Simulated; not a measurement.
# MnFePt2: from a guess to a relaxed structure

The task: take a trial cell of MnFePt2 to zero force and stress.

Method: DFT PBE, scalar-relativistic, plane waves, PAW.

### 1 Starting point

It takes space group Immm (No. 71, orthorhombic). The conventional cell has a = 3.483 Å, b = 5.131 Å, c = 7.052 Å, α = 90.00°, β = 90.00°, γ = 90.00°. Mn (site symmetry mmm) is surrounded by 4 Pt at 1.96 Å. Fe (site symmetry mmm) has 2 Mn at 2.57 Å and 2 Pt at 2.62 Å as nearest neighbours. Pt (site symmetry mm2) has 1 Pt at 1.81 Å and 2 Mn at 1.96 Å as nearest neighbours.

As a file:

```xyz
4
Lattice="-1.7416 2.5657 3.5258 1.7416 -2.5657 3.5258 1.7416 2.5657 -3.5258" Properties=species:S:1:pos:R:3 pbc="T T T"
Mn    0.0000    2.5657    0.0000
Fe    0.0000    0.0000    0.0000
Pt    0.0000    0.0000    4.4295
Pt    0.0000    0.0000    2.6222
```

Recipe of the guess: random cell by space group and Wyckoff sites (Immm, No. 71). Lengths come from tabulated atomic sizes and are only a guess.

### 2 Probe: one point on a coarse mesh

Contents of input.yaml:

```yaml
crystal:
  lattice:
    - [-1.74161873, 2.56572207, 3.52583727]
    - [1.74161873, -2.56572207, 3.52583727]
    - [1.74161873, 2.56572207, -3.52583727]
  atoms:
    - { symbol: Mn, position: [0.5, 0.0, 0.5], spin: 4.0 }
    - { symbol: Fe, position: [0.0, 0.0, 0.0], spin: 4.0 }
    - { symbol: Pt, position: [0.62814268, 0.62814268, 0.0] }
    - { symbol: Pt, position: [0.37185732, 0.37185732, 0.0] }
basis:
  ecutwfc: 420
kpoints:
  mp_grid: { grid: [6, 6, 6] }
hamiltonian:
  xc: pbe
scf:
  occupations: { method: gaussian, width: 0.1 }
  lower_state_search: "off"
output:
  forces: true
  stress: true
  eigenvalues: true
  populations: true
magnetization:
  spin_polarized: true
```

Command:

```sh
$ dft run input.yaml --threads 4 --pin off --max-ram 8192MiB --backend cpu --events-out ev --progress --plain --runs-dir out
```

Standard output (excerpt; [...] marks lines left out):

```text
Warning: RAYON_NUM_THREADS=4 ignored (pool sized by the plan → 4); use --threads N
[...]
Pseudopotentials: kind: paw
Pseudopotential: Mn, paw, valence charge 15, recommended cutoff 420 eV (normal), Mn.paw
Pseudopotential: Fe, paw, valence charge 16, recommended cutoff 420 eV (normal), Fe.paw
Pseudopotential: Pt, paw, valence charge 18, recommended cutoff 420 eV (normal), Pt.paw
Functional definition: PBE
[...]
Crystal: 4 atoms, lattice volume = 63.021 Å³
Basis set: ecut = 420 eV, 1247 PW (Γ), exchange–correlation on 64×64×64 points (8 copies of the dense FFT grid, shifted against one another)
Bands: 45, of which v1, the nominal top of the filled ones, is band 34 counted from 1 (33 counted from 0)
Symmetry: 8 space group operations
[...]
Fermi energy:    18.038371 eV
[...]
--- Forces (eV/Å), atoms counted from 1 ---
  atom   1  Mn     0.00000000     0.00000000    -0.00000000
  atom   2  Fe     0.00000000     0.00000000     0.00000000
  atom   3  Pt     0.00000000     0.00000000    60.38670543
  atom   4  Pt     0.00000000     0.00000000   -60.38670543
[...]
--- Stress (GPa, compression-positive) ---
      176.941747       0.000000       0.000000
        0.000000     -10.119890       0.000000
        0.000000       0.000000     276.953770
  P = ⅓ Tr σ = 147.9252 GPa (1479.252 kbar)
--- Band table (eV; the first three rows and the last of 92) ---
[...]
--- Löwdin populations: 4 sites ---
  site symbol       q [e]    m [muB]
     0     Mn     15.2622     0.4405
     1     Fe     15.6458     3.1546
     2     Pt     17.7227     0.1105
     3     Pt     17.7227     0.1105
  spilling = 0.009650 (of n_electrons = 67.000000)
```

Wall time 7.7 s (4 threads of Arm Neoverse V2, shared host); peak memory 0.53 GiB.

Per atom:

```tsv
atom	moment in the atom's sphere (μB)	Löwdin electrons
Mn1	0.38	15.26
Fe2	3.04	15.65
Pt3	0.08	17.72
Pt4	0.08	17.72
```

The Löwdin counts miss 0.65 of the 67 electrons, which the atomic orbitals do not span, so they are no charges.

Read-out: pressure 147.9 GPa, largest force 60.39 eV/Å, gap on this mesh none (metal). A guess like this is first relaxed loosely on the coarse mesh.

(Continued in part 2 of 3.)
